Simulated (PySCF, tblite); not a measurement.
# C8H10Ge: geometry, infrared bands and NMR shifts

Wanted: the infrared bands and NMR shifts of C8H10Ge (`C#C[C]1=C(CC)C=[CH][GeH2]1`), by calculation.

The runs use tblite 0.8.0 and PySCF 2.14.0, with density-fitted response routines of our own; the level of theory stands in each step. All values are computed, except where a source is named. Atoms are numbered from 0 throughout.

## Step 1: The starting structure

19 atoms, charge 0, multiplicity 1; geometry from: force field or distance geometry start.

Bonds of the start (Å): C0–C1 1.19, C1–C2 1.45, C2–C3 1.31, C3–C4 1.53, C4–C5 1.51, C3–C6 1.41, C6–C7 1.32, C7–Ge8 1.92, Ge8–C2 1.94, C0–H9 1.08, C4–H10 1.13, C4–H11 1.09, C5–H12 1.12, C5–H13 1.10, C5–H14 1.12, C6–H15 1.13, C7–H16 1.06, Ge8–H17 1.54, Ge8–H18 1.52.

## Step 2: Geometry optimisation with GFN2-xTB

The job: settings as JSON, then the geometry in Å.

```
{"job": {"kind": "relax", "xc": "GFN2-xTB", "basis": "xTB"}, "charge": 0, "multiplicity": 1}
C     -0.017000     3.302900    -0.573500
C      0.292800     2.159300    -0.435000
C      0.701500     0.785300    -0.225400
C     -0.017200    -0.310100    -0.252700
C     -1.524700    -0.221100    -0.501900
C     -2.267000    -0.783600     0.683100
C      0.624500    -1.541300    -0.023200
C      1.924100    -1.561000     0.206200
Ge     2.536100     0.253600     0.134500
H     -0.334700     4.328800    -0.691500
H     -1.789900    -0.841900    -1.405600
H     -1.792500     0.806100    -0.746800
H     -3.355800    -0.626600     0.495500
H     -2.112300    -1.866200     0.834200
H     -1.959700    -0.275700     1.632800
H      0.068600    -2.524200    -0.008000
H      2.548700    -2.392800     0.390500
H      3.008000     0.751500     1.507800
H      3.456500     0.566300    -1.028600
```

The run is started by

```console
> OMP_NUM_THREADS=1 python probes_run.py task.json out
```

One launch serves the whole session: the jobs run in the order shown.

Standard output:

```text
step      E/eV     max force
  0    -653.14854    3.678
  1    -653.30450    5.453
  2    -653.42697    3.336
  3    -653.50442    0.800
  4    -653.52305    0.353
  5    -653.54130    0.382
  6    -653.56126    0.457
  7    -653.57346    0.335
  8    -653.58212    0.203
  9    -653.58756    0.244
 10    -653.59256    0.211
 11    -653.59692    0.146
 12    -653.60025    0.120
 13    -653.60238    0.118
 14    -653.60376    0.083
 15    -653.60454    0.052
 16    -653.60496    0.043
 17    -653.60529    0.045
 18    -653.60565    0.049
 19    -653.60606    0.050
 20    -653.60647    0.044
 21    -653.60687    0.058
 22    -653.60727    0.057
 23    -653.60768    0.050
 24    -653.60809    0.047
 25    -653.60848    0.049
 26    -653.60879    0.036
 27    -653.60900    0.032
 28    -653.60917    0.030
 29    -653.60936    0.048
 30    -653.60966    0.069
 31    -653.61002    0.068
 32    -653.61033    0.041
 33    -653.61054    0.037
 34    -653.61073    0.044
 35    -653.61102    0.071
 36    -653.61143    0.084
 37    -653.61191    0.066
 38    -653.61234    0.055
 39    -653.61271    0.051
 40    -653.61311    0.064
 41    -653.61355    0.069
 42    -653.61391    0.044
 43    -653.61418    0.044
 44    -653.61439    0.039
 45    -653.61463    0.050
 46    -653.61488    0.043
 47    -653.61509    0.041
 48    -653.61525    0.036
 49    -653.61543    0.045
 50    -653.61565    0.054
 51    -653.61586    0.042
 52    -653.61600    0.038
 53    -653.61612    0.033
 54    -653.61628    0.034
 55    -653.61649    0.048
 56    -653.61679    0.053
 57    -653.61704    0.039
 58    -653.61725    0.030
 59    -653.61749    0.038
 60    -653.61783    0.050
 61    -653.61821    0.050
 62    -653.61853    0.036
 63    -653.61876    0.034
 64    -653.61897    0.035
 65    -653.61924    0.035
 66    -653.61950    0.044
 67    -653.61972    0.044
 68    -653.61988    0.033
 69    -653.62005    0.042
 70    -653.62022    0.037
 71    -653.62038    0.033
 72    -653.62049    0.035
 73    -653.62064    0.028
 74    -653.62078    0.023
 75    -653.62093    0.026
 76    -653.62109    0.037
 77    -653.62132    0.043
 78    -653.62160    0.044
 79    -653.62186    0.036
 80    -653.62204    0.024
 81    -653.62215    0.034
 82    -653.62224    0.037
 83    -653.62234    0.028
 84    -653.62243    0.024
 85    -653.62250    0.016
 86    -653.62254    0.018
 87    -653.62261    0.019
 88    -653.62265    0.013
 89    -653.62269    0.011
 90    -653.62272    0.013
 91    -653.62275    0.015
 92    -653.62280    0.015
 93    -653.62285    0.016
 94    -653.62289    0.013
 95    -653.62293    0.015
 96    -653.62297    0.017
 97    -653.62301    0.015
 98    -653.62305    0.015
 99    -653.62309    0.013
100    -653.62313    0.012
101    -653.62316    0.015
102    -653.62321    0.016
103    -653.62325    0.014
104    -653.62331    0.013
105    -653.62336    0.017
106    -653.62339    0.055
107    -653.62342    0.040
108    -653.62344    0.017
109    -653.62347    0.017
110    -653.62350    0.024
111    -653.62352    0.015
112    -653.62352    0.006
```

Along the way: (not every step is listed)

| step | energy from step 0 (eV) | largest force (eV/Å) |
| --- | --- | --- |
| 0 | 0.0000 | 3.6784 |
| 1 | -0.1560 | 5.4530 |
| 2 | -0.2784 | 3.3363 |
| 3 | -0.3559 | 0.8000 |
| 4 | -0.3745 | 0.3527 |
| 5 | -0.3928 | 0.3822 |
| 6 | -0.4127 | 0.4574 |
| 7 | -0.4249 | 0.3347 |
| 8 | -0.4336 | 0.2029 |
| 17 | -0.4567 | 0.0450 |
| 26 | -0.4602 | 0.0356 |
| 35 | -0.4625 | 0.0713 |
| 44 | -0.4658 | 0.0393 |
| 53 | -0.4676 | 0.0325 |
| 62 | -0.4700 | 0.0361 |
| 71 | -0.4718 | 0.0325 |
| 80 | -0.4735 | 0.0244 |
| 89 | -0.4742 | 0.0114 |
| 98 | -0.4745 | 0.0149 |
| 107 | -0.4749 | 0.0401 |
| 108 | -0.4749 | 0.0165 |
| 109 | -0.4749 | 0.0170 |
| 110 | -0.4750 | 0.0237 |
| 111 | -0.4750 | 0.0147 |
| 112 | -0.4750 | 0.0061 |

Distances of close pairs at the start and the end, largest changes first:

| bond | before (Å) | after (Å) | change (Å) |
| --- | --- | --- | --- |
| C1–C2 | 1.449 | 1.397 | -0.052 |
| C3–C6 | 1.407 | 1.458 | +0.051 |
| C6–H15 | 1.129 | 1.082 | -0.047 |
| C2–C3 | 1.310 | 1.355 | +0.044 |
| C4–H10 | 1.128 | 1.094 | -0.034 |
| C3–C4 | 1.531 | 1.497 | -0.033 |
| C7–Ge8 | 1.916 | 1.949 | +0.033 |
| Ge8–H17 | 1.535 | 1.502 | -0.033 |

The next job starts from the end point, and lists it.

## Step 3: Infrared spectrum with GFN2-xTB

The job: settings as JSON, then the geometry in Å.

```
{"job": {"kind": "ir", "xc": "GFN2-xTB", "basis": "xTB"}, "charge": 0, "multiplicity": 1}
C     -0.163964     3.217302    -0.434591
C      0.225225     2.082556    -0.331515
C      0.716876     0.781758    -0.201037
C     -0.033580    -0.338785    -0.327487
C     -1.509030    -0.342397    -0.583111
C     -2.273563    -0.569655     0.723341
C      0.656438    -1.610904    -0.151856
C      1.968073    -1.600558     0.115701
Ge     2.570812     0.251812     0.191874
H     -0.508846     4.203547    -0.527038
H     -1.756576    -1.139421    -1.289854
H     -1.810114     0.613608    -1.016392
H     -3.345157    -0.590453     0.538376
H     -1.981209    -1.513274     1.179881
H     -2.056472     0.232924     1.425082
H      0.078266    -2.520713    -0.250553
H      2.537379    -2.504096     0.252102
H      3.093767     0.706249     1.524914
H      3.581873     0.649751    -0.845300
```

Standard output:

```text
mode    cm-1     km/mol
  1      45.2      0.09
  2      83.4      0.14
  3     114.4      0.03
  4     134.0      0.41
  5     199.5      0.31
  6     214.5      0.18
  7     283.4      2.46
  8     306.6      0.94
  9     344.5     10.23
 10     365.9      9.75
 11     370.5      2.16
 12     477.8     60.65
 13     486.6     17.32
 14     530.7     33.55
 15     545.5     23.69
 16     580.9     49.77
 17     603.8      1.53
 18     638.7     15.80
 19     649.4      9.63
 20     717.6     34.31
 21     758.8     32.70
 22     822.2     11.97
 23     825.4    225.25
 24     873.6      2.95
 25     911.3      2.48
 26    1012.7      3.89
 27    1061.2      8.69
 28    1075.7      6.63
 29    1086.1      7.96
 30    1180.7      7.78
 31    1211.3      4.05
 32    1247.1      0.10
 33    1308.1      0.97
 34    1321.2      1.83
 35    1408.2      0.83
 36    1478.5      1.06
 37    1498.8      2.75
 38    1504.1      1.22
 39    1534.4     10.01
 40    1606.1      8.73
 41    1951.3    283.48
 42    2011.7    495.23
 43    2221.9      4.31
 44    2956.6     32.59
 45    2985.5     18.97
 46    3028.5     36.73
 47    3032.0     51.74
 48    3036.3     23.25
 49    3044.0     55.01
 50    3091.1     43.29
 51    3393.5      3.45
```

The strongest bands and the atoms that carry them (share of the mass-weighted mode):

| cm⁻¹ | km/mol | atoms |
| --- | --- | --- |
| 478 | 60.6 | C2 25 %, H18 15 %, H17 13 %, C1 11 % |
| 581 | 49.8 | H18 26 %, C7 24 %, H17 17 % |
| 825 | 225.2 | H17 48 %, H18 48 % |
| 1951 | 283.5 | H17 51 %, H18 48 % |
| 2012 | 495.2 | H18 50 %, H17 48 % |
| 3032 | 51.7 | H12 70 %, H14 20 % |
| 3044 | 55.0 | H15 90 % |
| 3091 | 43.3 | H16 90 % |

## Step 4: NMR shieldings: PBE0/pcSseg-1

Same as in step 3 but for these lines:

```diff
@@ -1,2 +1,2 @@
-{"job": {"kind": "ir", "xc": "GFN2-xTB", "basis": "xTB"}, "charge": 0, "multiplicity": 1}
+{"job": {"kind": "nmr", "xc": "PBE0", "basis": "pcSseg-1"}, "charge": 0, "multiplicity": 1}
 C     -0.163964     3.217302    -0.434591
```

Method: GIAO PBE0/pcSseg-1 NMR shielding, non-relativistic, gas phase.

Standard output:

```text
coarse grid: 73576 points
cycle   1  E = -2386.7707934640  dE =  6.417e-01  |g| = 9.537e-01  |ddm| = 4.487e+00
cycle   2  E = -2386.7510469339  dE =  1.975e-02  |g| = 9.665e-01  |ddm| = 1.380e+00
cycle   3  E = -2386.8660392825  dE = -1.150e-01  |g| = 9.308e-02  |ddm| = 7.528e-01
cycle   4  E = -2386.8664389553  dE = -3.997e-04  |g| = 6.425e-02  |ddm| = 1.217e-01
cycle   5  E = -2386.8674656632  dE = -1.027e-03  |g| = 1.482e-02  |ddm| = 6.457e-02
cycle   6  E = -2386.8675187428  dE = -5.308e-05  |g| = 3.241e-03  |ddm| = 1.778e-02
cycle   7  E = -2386.8675209806  dE = -2.238e-06  |g| = 1.733e-03  |ddm| = 6.135e-03
final grid: 156424 points
cycle   8  E = -2386.8674510141  dE =  2.229e-06  |g| = 3.335e-03  |ddm| = 6.964e-03
cycle   9  E = -2386.8674417644  dE =  9.250e-06  |g| = 6.628e-03  |ddm| = 1.140e-02
cycle  10  E = -2386.8674541597  dE = -1.240e-05  |g| = 2.529e-04  |ddm| = 7.551e-03
cycle  11  E = -2386.8674541756  dE = -1.590e-08  |g| = 6.555e-05  |ddm| = 3.130e-04
cycle  12  E = -2386.8674541767  dE = -1.017e-09  |g| = 1.839e-05  |ddm| = 7.358e-05
cycle  13  E = -2386.8674541767  dE = -6.912e-11  |g| = 4.095e-06  |ddm| = 1.536e-05
converged SCF energy = -2386.8674541767

GIAO shielding tensors (ppm)
atom      isotropic    diamagn.    paramagn.     s11        s22        s33       span
  0 C       89.158     261.965    -172.807     37.730     53.456    176.287    138.557
  1 C      100.308     245.117    -144.809     -0.567      0.856    300.636    301.203
  2 C       66.265     264.247    -197.981    -16.077     62.055    152.818    168.895
  3 C        9.705     260.089    -250.384   -120.504     14.075    135.544    256.048
  4 C      155.188     245.203     -90.015    140.227    155.360    169.976     29.748
  5 C      170.565     246.932     -76.368    156.798    169.004    185.892     29.094
  6 C       29.583     251.781    -222.197    -82.231     41.703    129.277    211.508
  7 C       50.239     260.482    -210.242    -53.662     38.704    165.677    219.339
  8 Ge    1457.715    2753.043   -1295.328   1313.932   1448.871   1610.343    296.411
  9 H       28.264      35.179      -6.914     24.473     25.283     35.037     10.564
 10 H       29.554      30.345      -0.790     25.771     27.701     35.191      9.420
 11 H       28.433      30.815      -2.382     24.021     28.812     32.467      8.446
 12 H       30.492      27.987       2.505     26.317     27.111     38.046     11.729
 13 H       30.633      30.149       0.484     26.084     29.772     36.044      9.960
 14 H       30.638      30.204       0.434     26.048     30.264     35.603      9.555
 15 H       24.499      32.027      -7.528     22.279     22.966     28.253      5.973
 16 H       25.363      30.388      -5.025     24.044     25.450     26.595      2.550
 17 H       26.969      27.946      -0.977     20.660     21.713     38.535     17.875
 18 H       26.954      27.870      -0.915     20.508     21.674     38.682     18.174
```

It took 68 s on 1 thread of Arm Neoverse V1, shared host; peak memory 1 GiB.

The references, computed at this level on geometries of the same kind, shield at (ppm): 1H TMS 31.72, 13C TMS 186.9, 73Ge GeMe4 1331. Their shielding less the atom's gives the shift. The references are single molecules in the gas phase. Atoms listed in one row are averaged.

| atoms | environment | σ (ppm) | δ (ppm) |
| --- | --- | --- | --- |
| C3 | fully substituted alkene carbon | 9.7 | 177.2 |
| C6 | alkene CH | 29.6 | 157.3 |
| C7 | alkene CH | 50.2 | 136.7 |
| C2 | fully substituted alkene carbon | 66.3 | 120.7 |
| C0 | terminal alkyne carbon | 89.2 | 97.8 |
| C1 | alkyne carbon | 100.3 | 86.6 |
| C4 | allylic sp3 CH2 | 155.2 | 31.7 |
| C5 | methyl carbon | 170.6 | 16.4 |
| H15 | hydrogen on an alkene CH | 24.50 | 7.22 |
| H16 | hydrogen on an alkene CH | 25.36 | 6.35 |
| H17, H18 | hydrogen on a germanium bonded to 2 C, in a 5-membered ring | 26.96 | 4.76 |
| H9 | hydrogen on a terminal alkyne carbon | 28.26 | 3.45 |
| H10, H11 | hydrogen on an allylic sp3 CH2 | 28.99 | 2.72 |
| H12, H13, H14 | hydrogen on a methyl carbon | 30.59 | 1.13 |
| Ge8 | germanium bonded to 2 C, 2 H, in a 5-membered ring | 1458 | -127 |

The run also stored atomic charges by several schemes (e):

| atoms | Mulliken | IAO | Hirshfeld | ESP fit |
| --- | --- | --- | --- | --- |
| C0 | -0.44 | -0.26 | -0.12 | -0.41 |
| C1 | 0.40 | -0.02 | -0.05 | 0.01 |
| C2 | -0.54 | -0.27 | -0.09 | -0.17 |
| C3 | -0.17 | 0.04 | 0.02 | 0.00 |
| C4 | -0.11 | -0.26 | -0.07 | 0.10 |
| C5 | -0.27 | -0.41 | -0.11 | -0.22 |
| C6 | 0.00 | -0.14 | -0.05 | -0.10 |
| C7 | -0.38 | -0.39 | -0.14 | -0.44 |
| Ge8 | 0.68 | 0.65 | 0.34 | 0.50 |

Mayer bond orders: C0–C1 2.26, C1–C2 1.13, C2–C3 1.64, C3–C4 1.07, C4–C5 1.03, C3–C6 1.08, C6–C7 1.76, C7–Ge8 0.87, Ge8–C2 0.82.

Ring of atoms C2, C3, C6, C7, Ge8: NICS(0) -0.6, NICS(1) -2.5, NICS(1)zz 1.4 ppm (means of both faces).

Orbitals, density, ELF and potential are computed afterwards from the orbital file.

Frontier orbitals at PBE0/pcSseg-1, with the share of their density that lies nearest to each atom:

| orbital | energy (eV) | lies on |
| --- | --- | --- |
| HOMO | -6.27 | C0, C2, C7 about 20 % each; C3 16 %; C1 7 % |
| LUMO | -1.76 | C2, C3, C7 about 18 % each; C0, C6 about 10 % each |

ELF in a plane through or near 8 of the atoms.

Ten even steps from '0' (0.00) to '9' (1.00):
```
0000000000000000000000000000
0000000000000000000000000000
0000000000000000000000000000
0000000000000000000000000000
0000000010000000000000000000
0000008999204997000000000000
0000018999537997000000000000
0000001665272451001112200000
0000002688546963266479980000
0000233121214118778579980000
0002784363566965454113410000
0003898413834530043000000000
0000455211167455200000000000
0000000000166488730000000000
0000000000378364631000000000
0000000000245899920000000000
0000000000002899920000000000
0000000000000156300000000000
0000000000000000000000000000
0000000000000000000000000000
```
The map spans 12.4 Å across and 13.7 Å up, centred on the molecule. Atoms in the plane (x, y in Å): C0 (0.2, -3.2), C1 (-0.2, -2.1), C2 (-0.7, -0.8), C3 (0.0, 0.3), C6 (-0.7, 1.6), C7 (-2.0, 1.6), H9 (0.5, -4.2), H16 (-2.5, 2.5).

On the surface of density 0.002 e/bohr³ the electrostatic potential runs from -0.89 V near C0 to 1.19 V near H9.

## Step 5: What came out

| quantity | value |
| --- | --- |
| strongest single infrared mode (GFN2-xTB) | 2012 cm⁻¹, 495 km/mol |
| zero-point energy (GFN2-xTB) | 88.9 kcal/mol |
| 13C shifts against TMS (PBE0/pcSseg-1) | 177.2, 157.3, 136.7, 120.7, 97.8, 86.6, 31.7, 16.4 ppm |
| 1H shifts against TMS (PBE0/pcSseg-1, means over atoms taken as alike) | 7.22, 6.35, 4.76, 3.45, 2.72, 1.13 ppm |
| 73Ge shifts against GeMe4 (PBE0/pcSseg-1) | -127 ppm |
| surface potential, least and greatest | -0.89 V and 1.19 V |

What this shows: Over 112 steps the energy fell by 0.475 eV; of the close pairs, C1–C2 changed most, 1.449 to 1.397 Å. All 51 modes are real, so the xTB geometry is a minimum. The strongest single mode, at 2012 cm⁻¹, moves mainly H18 and H17. Unscaled tight-binding wavenumbers are off by several per cent, some by more. Its intensities can rank the bands wrongly. At PBE0/pcSseg-1, counted by nearest atom on the grid, the HOMO lies on C0, C2, C7 about 20 % each; C3 16 %, the LUMO on C2, C3, C7 about 18 % each; C0, C6 about 10 % each. Spin-orbit coupling is left out, which matters for shieldings and couplings at and beside the heavy atoms.
